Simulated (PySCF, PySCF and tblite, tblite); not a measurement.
# C5H7F3: conformers and averaged spectra, part 3 of 4

PySCF and tblite. Atoms count from 0. The steps go on from the part before.

## 12. Shieldings, conformer 5: WP04/pcSseg-1 in dimethylsulfoxide

The job: settings as JSON, then the geometry in Å.

```
{"job": {"xc": "WP04", "basis": "pcSseg-1", "solvent": "dimethylsulfoxide", "kind": "nmr", "pop": false}, "charge": 0, "multiplicity": 1}
C      2.479891     0.315403    -0.307966
C      1.012578     0.310364    -0.058591
F      0.586854     1.479024     0.474781
C      0.170681    -0.674765    -0.330819
C     -1.307676    -0.764933    -0.085077
F     -1.514913    -1.827731     0.785433
C     -1.974376     0.479460     0.489779
F     -3.336082     0.364856     0.377276
H      2.731666     1.118059    -1.000448
H      3.006532     0.507731     0.626033
H      2.804717    -0.633613    -0.719250
H      0.589289    -1.582484    -0.738431
H     -1.824125    -1.050693    -1.013889
H     -1.741785     0.596227     1.551725
H     -1.687666     1.371084    -0.072467
```

Standard output:

```text
coarse grid: 13032 points
cycle   1  E = -503.8560999999  dE =  8.594e-01  |g| = 1.237e+00  |ddm| = 3.422e+00
cycle   2  E = -503.5681142116  dE =  2.880e-01  |g| = 1.863e+00  |ddm| = 1.907e+00
cycle   3  E = -504.0732345906  dE = -5.051e-01  |g| = 1.772e-01  |ddm| = 1.292e+00
cycle   4  E = -504.0799298233  dE = -6.695e-03  |g| = 4.343e-02  |ddm| = 1.545e-01
cycle   5  E = -504.0803484929  dE = -4.187e-04  |g| = 1.163e-02  |ddm| = 3.485e-02
cycle   6  E = -504.0803701163  dE = -2.162e-05  |g| = 4.728e-03  |ddm| = 1.031e-02
cycle   7  E = -504.0803735370  dE = -3.421e-06  |g| = 1.151e-03  |ddm| = 3.394e-03
final grid: 128456 points
cycle   8  E = -504.1738402112  dE = -7.009e-05  |g| = 1.125e-02  |ddm| = 3.853e-02
cycle   9  E = -504.1738128302  dE =  2.738e-05  |g| = 1.719e-02  |ddm| = 1.726e-02
cycle  10  E = -504.1738655752  dE = -5.274e-05  |g| = 1.595e-03  |ddm| = 1.017e-02
cycle  11  E = -504.1738660399  dE = -4.647e-07  |g| = 2.336e-04  |ddm| = 1.158e-03
cycle  12  E = -504.1738660459  dE = -6.025e-09  |g| = 1.570e-04  |ddm| = 2.319e-04
cycle  13  E = -504.1738660512  dE = -5.318e-09  |g| = 3.711e-05  |ddm| = 1.261e-04
cycle  14  E = -504.1738660515  dE = -2.952e-10  |g| = 1.390e-05  |ddm| = 3.487e-05
converged SCF energy = -504.1738660515

GIAO shielding tensors (ppm)
atom      isotropic    diamagn.    paramagn.     s11        s22        s33       span
  0 C      152.379     249.589     -97.211    136.094    144.484    176.558     40.464
  1 C        1.001     252.452    -251.451    -88.795     39.632     52.165    140.960
  2 F      274.295     482.578    -208.283    171.648    276.222    375.016    203.369
  3 C       66.996     261.306    -194.310    -26.508     94.645    132.851    159.359
  4 C       77.098     244.521    -167.423     47.861     65.618    117.815     69.954
  5 F      372.476     477.581    -105.104    346.963    365.050    405.417     58.454
  6 C       83.335     247.478    -164.143     50.698     66.740    132.567     81.870
  7 F      419.323     471.181     -51.857    383.350    425.414    449.206     65.855
  8 H       29.689      28.024       1.665     26.231     27.729     35.108      8.878
  9 H       29.701      28.123       1.578     26.255     27.828     35.021      8.766
 10 H       29.973      29.243       0.729     26.038     29.223     34.657      8.618
 11 H       26.845      33.868      -7.023     23.950     26.232     30.355      6.405
 12 H       26.340      29.034      -2.694     24.637     25.404     28.977      4.340
 13 H       26.652      30.014      -3.362     22.754     26.989     30.211      7.457
 14 H       26.617      31.183      -4.565     21.225     26.962     31.666     10.441
```

Run time: 13 s. Hardware: 1 thread of AMD EPYC 9R45, shared host.

Key values: HOMO -8.75 eV, LUMO -2.11 eV; dipole 4.75 D.

## 13. Single-point energy, conformer 5: B3LYP/def2-SVP in dimethylsulfoxide

Changed since step 12:

```diff
@@ -1,2 +1,2 @@
-{"job": {"xc": "WP04", "basis": "pcSseg-1", "solvent": "dimethylsulfoxide", "kind": "nmr", "pop": false}, "charge": 0, "multiplicity": 1}
+{"job": {"xc": "B3LYP", "basis": "def2-SVP", "solvent": "dimethylsulfoxide", "kind": "sp"}, "charge": 0, "multiplicity": 1}
 C      2.479891     0.315403    -0.307966
```

Standard output:

```text
coarse grid: 13032 points
cycle   1  E = -493.6850338626  dE =  8.668e-01  |g| = 8.208e-01  |ddm| = 3.974e+00
cycle   2  E = -493.5709353991  dE =  1.141e-01  |g| = 1.178e+00  |ddm| = 1.729e+00
cycle   3  E = -493.7978311671  dE = -2.269e-01  |g| = 8.800e-02  |ddm| = 1.059e+00
cycle   4  E = -493.7994401233  dE = -1.609e-03  |g| = 2.969e-02  |ddm| = 1.049e-01
cycle   5  E = -493.7996505337  dE = -2.104e-04  |g| = 5.859e-03  |ddm| = 3.096e-02
cycle   6  E = -493.7996566135  dE = -6.080e-06  |g| = 2.519e-03  |ddm| = 7.117e-03
final grid: 128456 points
cycle   7  E = -493.8735357028  dE = -3.706e-05  |g| = 8.444e-03  |ddm| = 3.142e-02
cycle   8  E = -493.8735203616  dE =  1.534e-05  |g| = 1.272e-02  |ddm| = 1.648e-02
cycle   9  E = -493.8735491670  dE = -2.881e-05  |g| = 8.264e-04  |ddm| = 1.006e-02
cycle  10  E = -493.8735493126  dE = -1.456e-07  |g| = 2.010e-04  |ddm| = 9.094e-04
cycle  11  E = -493.8735493200  dE = -7.395e-09  |g| = 1.065e-04  |ddm| = 2.651e-04
cycle  12  E = -493.8735493228  dE = -2.745e-09  |g| = 1.651e-05  |ddm| = 1.033e-04
cycle  13  E = -493.8735493228  dE = -5.923e-11  |g| = 5.582e-06  |ddm| = 1.764e-05
converged SCF energy = -493.8735493228
```

Wall time 5.1 s (1 thread of AMD EPYC 9R45, shared host).

This run: HOMO -7.16 eV, LUMO 0.15 eV; dipole 4.29 D.

## 14. Couplings, conformer 1: B3LYP/pcJ-1+6-31G*

The job: settings as JSON, then the geometry in Å.

```
{"job": {"xc": "B3LYP", "basis": {"default": "6-31G*", "H": "pcJ-1", "F": "pcJ-1"}, "nuclei": ["H", "F", "P", "Si", "B"], "kind": "j"}, "charge": 0, "multiplicity": 1}
C     -2.479669     0.453179    -0.402100
C     -1.181354     0.340204     0.312129
F     -1.078851     1.202347     1.347518
C     -0.174804    -0.475523     0.035355
C      1.116426    -0.502800     0.790983
F      1.389625    -1.794374     1.207626
C      2.297506    -0.066717    -0.085504
F      2.156470     1.246904    -0.434999
H     -2.533797    -0.264025    -1.213691
H     -3.297304     0.278139     0.296317
H     -2.591849     1.461855    -0.798507
H     -0.260603    -1.168305    -0.785600
H      1.062860     0.116842     1.693715
H      3.238132    -0.166742     0.465085
H      2.332799    -0.652995    -1.009554
```

Standard output:

```text
coarse grid: 13032 points
cycle   1  E = -494.1640688926  dE =  9.050e-01  |g| = 8.029e-01  |ddm| = 3.276e+00
cycle   2  E = -494.0652359316  dE =  9.883e-02  |g| = 1.169e+00  |ddm| = 1.154e+00
cycle   3  E = -494.2680275242  dE = -2.028e-01  |g| = 9.217e-02  |ddm| = 6.891e-01
cycle   4  E = -494.2696400917  dE = -1.613e-03  |g| = 3.747e-02  |ddm| = 1.033e-01
cycle   5  E = -494.2699637388  dE = -3.236e-04  |g| = 9.071e-03  |ddm| = 3.589e-02
cycle   6  E = -494.2699758141  dE = -1.208e-05  |g| = 4.551e-03  |ddm| = 9.292e-03
cycle   7  E = -494.2699798889  dE = -4.075e-06  |g| = 8.794e-04  |ddm| = 3.843e-03
final grid: 128456 points
cycle   8  E = -494.2601992381  dE = -1.316e-04  |g| = 9.515e-03  |ddm| = 2.377e-02
cycle   9  E = -494.2601786253  dE =  2.061e-05  |g| = 1.476e-02  |ddm| = 1.568e-02
cycle  10  E = -494.2602158621  dE = -3.724e-05  |g| = 1.341e-03  |ddm| = 9.763e-03
cycle  11  E = -494.2602162039  dE = -3.418e-07  |g| = 4.803e-04  |ddm| = 1.427e-03
cycle  12  E = -494.2602162496  dE = -4.570e-08  |g| = 2.197e-04  |ddm| = 5.316e-04
cycle  13  E = -494.2602162608  dE = -1.119e-08  |g| = 2.425e-05  |ddm| = 1.866e-04
cycle  14  E = -494.2602162609  dE = -1.068e-10  |g| = 9.791e-06  |ddm| = 2.357e-05
converged SCF energy = -494.2602162609

Indirect spin-spin couplings (Hz)
  i      j    bonds     total        FC       PSO       DSO        SD
  2 F    5 F    4      5.617     9.326    -3.322    -0.611     0.224
  2 F    7 F    5      0.923     1.653    -0.766     0.185    -0.149
  2 F    8 H    3     44.228    46.607    -0.429    -2.082     0.132
  2 F    9 H    3      1.057     0.771     0.754    -0.214    -0.255
  2 F   10 H    3     -0.495    -0.868     0.851    -0.245    -0.233
  2 F   11 H    3     26.079    32.635    -4.894    -2.174     0.513
  2 F   12 H    4      2.321     1.748    -0.935     1.812    -0.304
  2 F   13 H    5      0.483     0.694     0.586    -0.772    -0.025
  2 F   14 H    5      0.305     0.739     0.660    -0.974    -0.120
  5 F    7 F    3    -53.968   -39.881   -32.022    -1.384    19.320
  5 F    9 H    5      9.972    10.027     0.594    -0.622    -0.028
  5 F   10 H    5      6.909     6.820     0.827    -0.983     0.245
  5 F   11 H    3      9.944     8.145     1.673     0.003     0.124
  5 F   12 H    2     53.062    48.372     8.843    -0.652    -3.501
  5 F   13 H    3      0.813     0.161     1.147     0.148    -0.643
  5 F   14 H    3      0.569     0.034     1.101    -0.085    -0.481
  7 F    9 H    6      1.059     1.272     0.539    -0.754     0.002
  7 F   10 H    6      1.087     1.195    -0.126    -0.002     0.020
  7 F   11 H    4      0.215     0.028     0.971    -0.495    -0.289
  7 F   12 H    3      3.444     2.815     0.912     0.194    -0.477
  7 F   13 H    2     52.616    46.754    10.410    -1.145    -3.402
  7 F   14 H    2     52.416    46.434    10.444    -1.070    -3.391
  8 H    9 H    2    -14.375   -13.803     2.117    -2.689         -
  8 H   10 H    2    -14.515   -13.950     2.110    -2.675         -
  8 H   11 H    4      0.973     0.514    -1.241     1.700         -
  8 H   12 H    5     -0.401    -0.035     0.743    -1.109         -
  8 H   13 H    6     -0.230     0.040     0.662    -0.932         -
  9 H   10 H    2    -19.611   -19.183     2.051    -2.479         -
  9 H   11 H    4     -2.165    -1.774     0.671    -1.062         -
  9 H   14 H    6     -0.343    -0.086     0.587    -0.845         -
 10 H   11 H    4     -2.631    -2.254     0.641    -1.019         -
 10 H   13 H    6      0.552     0.817     0.669    -0.934         -
 10 H   14 H    6     -0.283    -0.125     0.311    -0.469         -
 11 H   12 H    3      9.000     9.955     1.629    -2.585         -
 11 H   13 H    4     -0.534    -0.085     1.043    -1.492         -
 11 H   14 H    4      0.206    -0.253    -1.055     1.514         -
 12 H   13 H    3      4.518     4.520    -0.049     0.047         -
 12 H   14 H    3     10.447    11.367     1.685    -2.604         -
 13 H   14 H    2     -8.683    -8.064     1.381    -2.001         -
```

It took 28 s on 1 thread of AMD EPYC 9R45, shared host.

This run: HOMO -7.20 eV, LUMO -0.05 eV; dipole 1.97 D.

## 15. Couplings, conformer 2: B3LYP/pcJ-1+6-31G*

The job: settings as JSON, then the geometry in Å.

```
{"job": {"xc": "B3LYP", "basis": {"default": "6-31G*", "H": "pcJ-1", "F": "pcJ-1"}, "nuclei": ["H", "F", "P", "Si", "B"], "kind": "j"}, "charge": 0, "multiplicity": 1}
C      2.494822     0.142645    -0.276308
C      1.113303    -0.337958    -0.018374
F      0.865971    -1.556060    -0.566015
C      0.148959     0.270617     0.652563
C     -1.228283    -0.296989     0.819268
F     -1.767407     0.140523     2.010968
C     -2.154608     0.109713    -0.333251
F     -2.000445     1.431978    -0.653777
H      3.214077    -0.560364     0.142933
H      2.670106     0.197022    -1.350310
H      2.643211     1.121868     0.165216
H      0.314388     1.242854     1.083857
H     -1.209143    -1.393374     0.875789
H     -1.908069    -0.468677    -1.228265
H     -3.201296    -0.035807    -0.049512
```

Standard output:

```text
coarse grid: 13032 points
cycle   1  E = -494.1620472505  dE =  9.028e-01  |g| = 8.123e-01  |ddm| = 3.274e+00
cycle   2  E = -494.0509392274  dE =  1.111e-01  |g| = 1.209e+00  |ddm| = 1.263e+00
cycle   3  E = -494.2684330464  dE = -2.175e-01  |g| = 9.640e-02  |ddm| = 7.819e-01
cycle   4  E = -494.2701891072  dE = -1.756e-03  |g| = 3.789e-02  |ddm| = 1.087e-01
cycle   5  E = -494.2705097959  dE = -3.207e-04  |g| = 8.389e-03  |ddm| = 3.624e-02
cycle   6  E = -494.2705194371  dE = -9.641e-06  |g| = 5.030e-03  |ddm| = 1.041e-02
cycle   7  E = -494.2705254645  dE = -6.027e-06  |g| = 7.248e-04  |ddm| = 4.623e-03
final grid: 128456 points
cycle   8  E = -494.2596637004  dE = -1.329e-04  |g| = 9.610e-03  |ddm| = 2.323e-02
cycle   9  E = -494.2596435090  dE =  2.019e-05  |g| = 1.478e-02  |ddm| = 1.603e-02
cycle  10  E = -494.2596807359  dE = -3.723e-05  |g| = 1.351e-03  |ddm| = 9.972e-03
cycle  11  E = -494.2596810756  dE = -3.396e-07  |g| = 4.424e-04  |ddm| = 1.343e-03
cycle  12  E = -494.2596811114  dE = -3.586e-08  |g| = 2.300e-04  |ddm| = 5.176e-04
cycle  13  E = -494.2596811241  dE = -1.264e-08  |g| = 2.332e-05  |ddm| = 2.017e-04
cycle  14  E = -494.2596811242  dE = -1.081e-10  |g| = 8.014e-06  |ddm| = 2.253e-05
converged SCF energy = -494.2596811242

Indirect spin-spin couplings (Hz)
  i      j    bonds     total        FC       PSO       DSO        SD
  2 F    5 F    4     -2.045     0.800     0.035    -0.834    -2.046
  2 F    7 F    5      4.685     2.106     3.421    -0.436    -0.406
  2 F    8 H    3      0.605     0.250     0.848    -0.254    -0.239
  2 F    9 H    3     -0.145    -0.615     0.937    -0.209    -0.258
  2 F   10 H    3     45.335    47.633    -0.365    -2.067     0.134
  2 F   11 H    3     32.056    37.936    -4.366    -2.157     0.643
  2 F   12 H    4      4.023     3.697    -0.859     1.474    -0.288
  2 F   13 H    5      1.120     0.824    -0.860     1.112     0.044
  5 F    7 F    3     -3.775     0.021    -2.679    -0.335    -0.782
  5 F    8 H    5      3.570     3.642     0.638    -0.720     0.009
  5 F    9 H    5      1.045     1.075     0.785    -0.963     0.147
  5 F   11 H    3     15.830    14.948     0.822     0.412    -0.353
  5 F   12 H    2     53.908    49.865     8.334    -0.679    -3.612
  5 F   13 H    3     37.076    38.734     0.431    -1.878    -0.211
  5 F   14 H    3     17.795    16.578     1.427     0.375    -0.586
  7 F    8 H    6      0.601     0.771     0.630    -0.790    -0.011
  7 F    9 H    6      1.177     1.218     0.097    -0.133    -0.006
  7 F   11 H    4      1.066     0.948    -0.469     0.600    -0.013
  7 F   12 H    3     28.587    30.459     0.238    -1.855    -0.256
  7 F   13 H    2     52.076    46.930     9.617    -0.989    -3.483
  7 F   14 H    2     55.711    50.200    10.019    -1.039    -3.469
  8 H    9 H    2    -19.289   -18.860     2.055    -2.484         -
  8 H   10 H    2    -14.552   -13.982     2.118    -2.688         -
  8 H   11 H    4     -2.293    -1.910     0.651    -1.034         -
  8 H   12 H    5      1.741     1.937     0.454    -0.651         -
  8 H   13 H    6     -0.259    -0.039     0.554    -0.773         -
  9 H   10 H    2    -14.558   -13.992     2.102    -2.668         -
  9 H   11 H    4     -2.728    -2.344     0.648    -1.032         -
  9 H   12 H    5      1.640     1.933     0.736    -1.029         -
  9 H   14 H    6      0.409     0.678     0.664    -0.933         -
 10 H   11 H    4      1.013     0.567    -1.228     1.674         -
 10 H   12 H    5     -0.358    -0.005     0.713    -1.065         -
 10 H   13 H    6     -0.204     0.001     0.411    -0.616         -
 10 H   14 H    6     -0.263     0.021     0.712    -0.996         -
 11 H   12 H    3      6.626     7.483     1.565    -2.422         -
 11 H   13 H    4     -0.368     0.085     0.942    -1.395         -
 11 H   14 H    4      0.370     0.820     1.115    -1.566         -
 12 H   13 H    3      2.707     2.510    -0.420     0.617         -
 12 H   14 H    3      0.254     0.372     0.225    -0.344         -
 13 H   14 H    2    -11.161   -10.518     1.418    -2.061         -
```

It took 28 s on 1 thread of AMD EPYC 9R45, shared host.

This run: HOMO -7.09 eV, LUMO 0.16 eV; dipole 1.91 D.

## 16. Couplings, conformer 3: B3LYP/pcJ-1+6-31G*

The job: settings as JSON, then the geometry in Å.

```
{"job": {"xc": "B3LYP", "basis": {"default": "6-31G*", "H": "pcJ-1", "F": "pcJ-1"}, "nuclei": ["H", "F", "P", "Si", "B"], "kind": "j"}, "charge": 0, "multiplicity": 1}
C      2.534289    -0.121603     0.650359
C      1.067127     0.039518     0.823979
F      0.643751    -0.310817     2.060952
C      0.182707     0.456738    -0.069000
C     -1.286754     0.591731     0.197809
F     -1.742401     1.740434    -0.419316
C     -2.065663    -0.606907    -0.352727
F     -3.298224    -0.697870     0.233516
H      3.058228     0.504775     1.371496
H      2.817500    -1.155711     0.843870
H      2.832132     0.156400    -0.354518
H      0.509929     0.739990    -1.055322
H     -1.497081     0.705578     1.268246
H     -2.224789    -0.496512    -1.429755
H     -1.535164    -1.537753    -0.130472
```

Standard output:

```text
coarse grid: 13032 points
cycle   1  E = -494.1612456840  dE =  9.068e-01  |g| = 8.142e-01  |ddm| = 3.266e+00
cycle   2  E = -494.0510636946  dE =  1.102e-01  |g| = 1.214e+00  |ddm| = 1.256e+00
cycle   3  E = -494.2680784475  dE = -2.170e-01  |g| = 9.764e-02  |ddm| = 7.670e-01
cycle   4  E = -494.2699057370  dE = -1.827e-03  |g| = 3.727e-02  |ddm| = 1.084e-01
cycle   5  E = -494.2702212899  dE = -3.156e-04  |g| = 6.955e-03  |ddm| = 3.548e-02
cycle   6  E = -494.2702287111  dE = -7.421e-06  |g| = 3.561e-03  |ddm| = 7.414e-03
cycle   7  E = -494.2702310523  dE = -2.341e-06  |g| = 8.798e-04  |ddm| = 3.107e-03
final grid: 128456 points
cycle   8  E = -494.2595647313  dE = -1.325e-04  |g| = 8.698e-03  |ddm| = 2.089e-02
cycle   9  E = -494.2595504750  dE =  1.426e-05  |g| = 1.286e-02  |ddm| = 1.406e-02
cycle  10  E = -494.2595790992  dE = -2.862e-05  |g| = 1.135e-03  |ddm| = 8.339e-03
cycle  11  E = -494.2595793158  dE = -2.166e-07  |g| = 2.756e-04  |ddm| = 9.808e-04
cycle  12  E = -494.2595793303  dE = -1.449e-08  |g| = 7.801e-05  |ddm| = 2.155e-04
cycle  13  E = -494.2595793314  dE = -1.171e-09  |g| = 2.996e-05  |ddm| = 8.207e-05
cycle  14  E = -494.2595793316  dE = -1.795e-10  |g| = 8.845e-06  |ddm| = 3.130e-05
converged SCF energy = -494.2595793316

Indirect spin-spin couplings (Hz)
  i      j    bonds     total        FC       PSO       DSO        SD
  2 F    5 F    4     -0.532     3.312    -1.515    -0.760    -1.569
  2 F    8 H    3      0.723     0.415     0.805    -0.267    -0.230
  2 F    9 H    3     -0.228    -0.639     0.896    -0.233    -0.252
  2 F   10 H    3     44.438    46.796    -0.395    -2.094     0.130
  2 F   11 H    3     29.429    35.717    -4.693    -2.198     0.604
  2 F   12 H    4      3.738     3.346    -0.946     1.624    -0.286
  2 F   13 H    5     -0.379    -0.029     0.666    -0.954    -0.063
  2 F   14 H    5      0.922     0.203    -0.225     0.674     0.270
  5 F    7 F    3     -8.063    -3.917    -2.027    -0.358    -1.761
  5 F    8 H    5      5.093     5.172     0.582    -0.656    -0.005
  5 F    9 H    5      2.444     2.458     0.766    -0.958     0.178
  5 F   11 H    3     15.461    14.516     0.812     0.295    -0.162
  5 F   12 H    2     56.636    52.122     8.662    -0.596    -3.552
  5 F   13 H    3     23.316    22.318     1.146     0.437    -0.584
  5 F   14 H    3     33.751    35.311     0.575    -1.895    -0.241
  7 F    8 H    6      0.207     0.245     0.665    -0.758     0.057
  7 F    9 H    6      1.402     1.424     0.530    -0.562     0.009
  7 F   12 H    3     19.664    18.685     1.019     0.557    -0.597
  7 F   13 H    2     53.869    48.324    10.006    -1.083    -3.378
  7 F   14 H    2     54.197    49.135     9.690    -1.080    -3.547
  8 H    9 H    2    -19.594   -19.166     2.059    -2.487         -
  8 H   10 H    2    -14.690   -14.120     2.124    -2.694         -
  8 H   11 H    4     -2.435    -2.049     0.667    -1.052         -
  8 H   12 H    5      1.228     1.426     0.462    -0.660         -
  8 H   13 H    6     -0.171     0.097     0.629    -0.897         -
  9 H   10 H    2    -14.331   -13.757     2.129    -2.703         -
  9 H   11 H    4     -2.547    -2.153     0.684    -1.078         -
  9 H   12 H    5      1.189     1.465     0.690    -0.966         -
 10 H   11 H    4      0.989     0.546    -1.202     1.644         -
 10 H   12 H    5     -0.369    -0.017     0.706    -1.058         -
 11 H   12 H    3      8.294     9.186     1.602    -2.495         -
 11 H   13 H    4      0.324     0.132    -0.420     0.612         -
 12 H   13 H    3      7.228     8.112     1.660    -2.544         -
 12 H   14 H    3      0.179     0.372     0.328    -0.521         -
 13 H   14 H    2    -11.425   -10.799     1.363    -1.989         -
```

It took 28 s on 1 thread of AMD EPYC 9R45, shared host.

Key values: HOMO -7.25 eV, LUMO -0.05 eV; dipole 3.87 D.

(Part 3 of 4 ends here.)
